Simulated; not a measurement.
Crystal: CsClO2.

```xyz
8
Lattice="3.3842 -3.4221 0.0000 3.3842 3.4221 0.0000 0.0000 0.0000 8.5736" Properties=species:S:1:pos:R:3 pbc="T T T"
Cs    3.3842    0.0000    0.0000
Cs    3.3842    0.0000    4.2868
Cl    3.3842    3.2567    6.4302
Cl    3.3842   -3.2567    2.1434
O     1.2987   -1.0738    6.4302
O     5.4697   -1.0738    6.4302
O     1.2987    1.0738    2.1434
O     5.4697    1.0738    2.1434
```

The cell comes from a database or a generator and needn't be the stable form of this composition.

Base run:

| Quantity | Value |
| --- | --- |
| Program | unnamed code |
| Functional | revPBE |
| Potentials or basis | built-in PAW |
| Cutoff | 420 eV (not typed: the program's choice for these potentials) |
| k mesh | 6 × 6 × 3 |
| Occupations | gaussian, width 0.05 eV |
| Spin | no spin polarisation |

Its results: band gap on the k mesh 2.48 eV, indirect (least direct gap 2.74 eV); pressure 1.8 GPa; largest force 0.200 eV/Å.

**Question.** The run is repeated on the same cell with these changes: functional from revPBE to PBEsol; occupations from gaussian, width 0.05 eV to gaussian, width 0.1 eV. What comes out?

**Answer.** Band gap on the k mesh 2.27 eV, indirect (least direct gap 2.55 eV); pressure -1.5 GPa; largest force 0.319 eV/Å.

Caveats: odd divisions of the mesh miss points on the zone boundary, where band edges often lie, so the gap on the mesh can be too wide; spin-orbit coupling is left out, which moves the levels of the heavy elements; the PAW data sets come from PBE, with cores solved anew for the run's functional, which leaves a small shift of forces and pressure.

A k mesh can miss the band edges.

Time and hardware: of two timed runs behind this (inputs of 8 atoms), the shorter took 3.4 s of wall time and the longer 7.6 s, on 4 threads of Arm Neoverse V2. Among them: PBEsol single point, 3.4 s. Launch command: `dft run input.yaml --threads 4 --pin off --max-ram 11264MiB --backend cpu --events-out ev --progress --plain --runs-dir out`. The hosts were shared with other jobs. The program was a development build.
